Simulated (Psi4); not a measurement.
**Si2H4F2 (SMILES F[SiH2][SiH2]F) at CAM-B3LYP/6-31G(d) (spherical functions)**

What is the vertical singlet–triplet gap of Si2H4F2 at CAM-B3LYP/6-31G* (spherical functions)? Input form: a Python script.

Program for the calculation: Psi4 1.11.

2 further runs of the same task are left out: 2 set aside as unsound or not needed.

## Step 1: Starting point

Si2H4F2 has 8 atoms, charge 0, and is taken as a singlet. As SMILES, `F[SiH2][SiH2]F`. The coordinates come from a PBE0-D4/def2-TZVP relaxation. This is one conformer, not always the lowest.

Bond lengths: F1–Si2 1.605 Å, Si2–Si3 2.350 Å, Si3–F4 1.605 Å, Si2–H5 1.485 Å, Si2–H6 1.487 Å, Si3–H7 1.487 Å, Si3–H8 1.485 Å. Some angles: F1–Si2–Si3 110.4°, Si2–Si3–F4 110.4°, F1–Si2–H5 108.0°, F1–Si2–H6 108.1°, Si3–Si2–H5 111.7°, Si3–Si2–H6 109.2°, Si2–Si3–H7 109.2°, Si2–Si3–H8 111.7°, F4–Si3–H7 108.1°, F4–Si3–H8 108.0°.

## Step 2: The energy at CAM-B3LYP/6-31G(d) (spherical functions)

Input file f2h4si2.py:

```python
import psi4

psi4.set_memory('2200 MB')
psi4.set_num_threads(1)
psi4.set_output_file('psi4.out', False)

mol = psi4.geometry("""
0 1
F
Si 1 1.604767
Si 2 2.349795 1 110.37254
F 3 1.604801 2 110.37389 1 69.08474
H 2 1.485348 1 108.04679 3 122.43957
H 2 1.48738 5 109.31878 1 -117.38206
H 3 1.487365 4 108.06599 2 -119.37581
H 3 1.485256 7 109.31945 4 117.36461
symmetry c1
no_reorient
no_com
""")

options = {'basis': '6-31G*', 'puream': True, 'e_convergence': 1e-09, 'd_convergence': 1e-08, 'scf_type': 'pk', 'dft_radial_points': 99, 'dft_spherical_points': 590}
psi4.set_options(options)

e = psi4.energy("CAM-B3LYP")
print('E =', round(e, 9))
```

The run is started by

```sh
python f2h4si2.py
```

psi4.out, shortened:

```text
[...]
  Running in c1 symmetry.
[...]
  Nuclear repulsion =  221.605023149629432
[...]
  Multiplicity = 1
[...]
  Nalpha       = 25
  Nbeta        = 25
[...]
    Number of basis functions: 72
[...]
   @RKS iter   1:  -781.00983568419099   -6.99458e-01   6.61784e-03 ADIIS/DIIS
[...]
   @RKS iter  11:  -781.08845069666438   -1.13687e-13   8.57705e-10 DIIS
[...]
    Orbital Energies [Eh]
    ---------------------
    Doubly Occupied:
       1A    -66.229470     2A    -66.229447     3A    -24.755880
       4A    -24.755862     5A     -5.390486     6A     -5.390463
       7A     -3.750950     8A     -3.750894     9A     -3.747719
      10A     -3.747713    11A     -3.747616    12A     -3.747163
      13A     -1.257817    14A     -1.257125    15A     -0.659945
      16A     -0.611440    17A     -0.525871    18A     -0.519920
      19A     -0.516226    20A     -0.509760    21A     -0.508588
      22A     -0.483423    23A     -0.412446    24A     -0.407973
      25A     -0.350775
[...]
  @RKS Final Energy:  -781.08845069666438
   => Energetics <=
    Nuclear Repulsion Energy =            221.6050231496294316
    One-Electron Energy =               -1525.4094015880846200
    Two-Electron Energy =                 571.2087396819391643
    DFT Exchange-Correlation Energy =     -48.4928119401483428
    Empirical Dispersion Energy =           0.0000000000000000
    VV10 Nonlocal Energy =                  0.0000000000000000
    Total Energy =                       -781.0884506966643812
[...]
 Multipole Moments:
 ------------------------------------------------------------------------------------
     Multipole            Electronic (a.u.)      Nuclear  (a.u.)        Total (a.u.)
 ------------------------------------------------------------------------------------
 L = 1.  Multiply by 2.5417464519 to convert [e a0] to [Debye]
 Dipole X            :          2.6279603           -3.0426810           -0.4147207
 Dipole Y            :         -1.3291455            1.5388745            0.2097290
 Dipole Z            :         -3.5793051            4.1438687            0.5645636
 Magnitude           :                                                    0.7312397
[...]
```

On the terminal:

```text
E = -781.088450697
```

Run time: 11 s. Hardware: 1 thread of Intel Xeon 6975P-C (Granite Rapids), shared host; peak memory 1 GiB.

## Step 3: The triplet, same level

Input file f2h4si2.xyz:

```xyz
8
F2H4Si2
F     -1.934800     1.205800    -0.274500
Si    -0.357800     1.128100     0.012400
Si     0.358600    -1.109600     0.044100
F      0.281000    -1.742000    -1.428800
H      0.340100     1.914200    -1.037000
H     -0.099800     1.743700     1.341600
H      1.774800    -1.164000     0.495400
H     -0.477100    -1.941900     0.946800
```

Input file f2h4si2.py:

```python
import psi4

psi4.set_memory('2200 MB')
psi4.set_num_threads(1)
psi4.core.set_output_file('run.log', False)

with open('f2h4si2.xyz') as f:
    atoms = ''.join(f.readlines()[2:])
geom = psi4.geometry('0 3\n' + atoms + 'symmetry c1\nno_reorient\nno_com')

psi4.set_options({
    'basis': '6-31G*',
    'reference': 'uks',
    'puream': True,
    'e_convergence': 1e-09,
    'd_convergence': 1e-08,
    'scf_type': 'pk',
    'dft_radial_points': 99,
    'dft_spherical_points': 590,
    'maxiter': 100,
})

E, wfn = psi4.energy("cam-b3lyp", molecule=geom, return_wfn=True)
psi4.oeprop(wfn, "QUADRUPOLE", "LOWDIN_CHARGES", "MULLIKEN_CHARGES")
print(f'cam-b3lyp energy: {E:.10f} Eh')
```

The run is started by

```sh
python f2h4si2.py
```

run.log, shortened:

```text
[...]
  Running in c1 symmetry.
[...]
  Nuclear repulsion =  221.605031983874795
[...]
  Multiplicity = 3
[...]
  Nalpha       = 26
  Nbeta        = 24
[...]
    Number of basis functions: 72
[...]
   @UKS iter   1:  -780.79119101721176   -4.80813e-01   6.53437e-03 DIIS/ADIIS
[...]
   @UKS iter  14:  -780.87335111953587   -2.16005e-12   5.33766e-09 DIIS
[...]
   @S^2 Observed:                2.002825807E+00
[...]
  @UKS Final Energy:  -780.87335111953587
   => Energetics <=
    Nuclear Repulsion Energy =            221.6050319838747953
    One-Electron Energy =               -1524.1305096920641517
    Two-Electron Energy =                 570.0730658854798776
    DFT Exchange-Correlation Energy =     -48.4209392968264538
    Empirical Dispersion Energy =           0.0000000000000000
    VV10 Nonlocal Energy =                  0.0000000000000000
    Total Energy =                       -780.8733511195358687
[...]
 Multipole Moments:
 ------------------------------------------------------------------------------------
     Multipole            Electronic (a.u.)      Nuclear  (a.u.)        Total (a.u.)
 ------------------------------------------------------------------------------------
 L = 1.  Multiply by 2.5417464519 to convert [e a0] to [Debye]
 Dipole X            :         25.7725611          -25.1994979            0.5730632
 Dipole Y            :          7.7791607           -7.5868724            0.1922882
 Dipole Z            :         24.7828308          -24.1731876            0.6096431
 Magnitude           :                                                    0.8585109
 L = 2.  Multiply by 1.3450342976 to convert [e a0^2] to [Debye ang]
 Quadrupole XX       :       -179.5729682          148.1902023          -31.3827660
 Quadrupole XY       :        133.8959262         -133.1516427            0.7442835
[...]
  Mulliken Charges: (a.u.)
   Center  Symbol    Alpha    Beta     Spin     Total
       1     F     4.70078  4.62259  0.07819 -0.32337
       2    SI     7.19367  6.41225  0.78142  0.39408
       3    SI     7.19375  6.41226  0.78149  0.39399
       4     F     4.70079  4.62259  0.07820 -0.32338
       5     H     0.53575  0.49487  0.04088 -0.03061
       6     H     0.56977  0.47029  0.09948 -0.04006
       7     H     0.56977  0.47029  0.09948 -0.04006
       8     H     0.53573  0.49487  0.04086 -0.03059
   Total alpha = 26.00000, Total beta = 24.00000, Total charge = -0.00000
[...]
```

Standard output:

```text
cam-b3lyp energy: -780.8733511195 Eh
```

Wall time 19 s (1 thread of Intel Xeon 6975P-C (Granite Rapids), shared host); peak memory 1 GiB.

## Step 4: What came out

Level: CAM-B3LYP/6-31G* (spherical functions).

| quantity | value |
| --- | --- |
| singlet: total energy | -781.08845 Eh |
| singlet: dipole moment | 1.86 D |
| singlet: HOMO energy | -9.55 eV |
| singlet: LUMO energy | 0.52 eV |
| singlet: HOMO–LUMO gap | 10.07 eV |
| triplet: total energy | -780.87335 Eh |
| triplet: dipole moment | 2.18 D |
| triplet: HOMO energy (highest over α and β) | -3.90 eV |
| triplet: ⟨S²⟩ | 2.003 |
| vertical energy of the triplet above the singlet | 5.853 eV |

In words: At this shape the triplet lies 5.85 eV (565 kJ/mol) above the singlet. Mulliken charges (triplet) run from -0.32 on F4 to +0.39 on Si2.
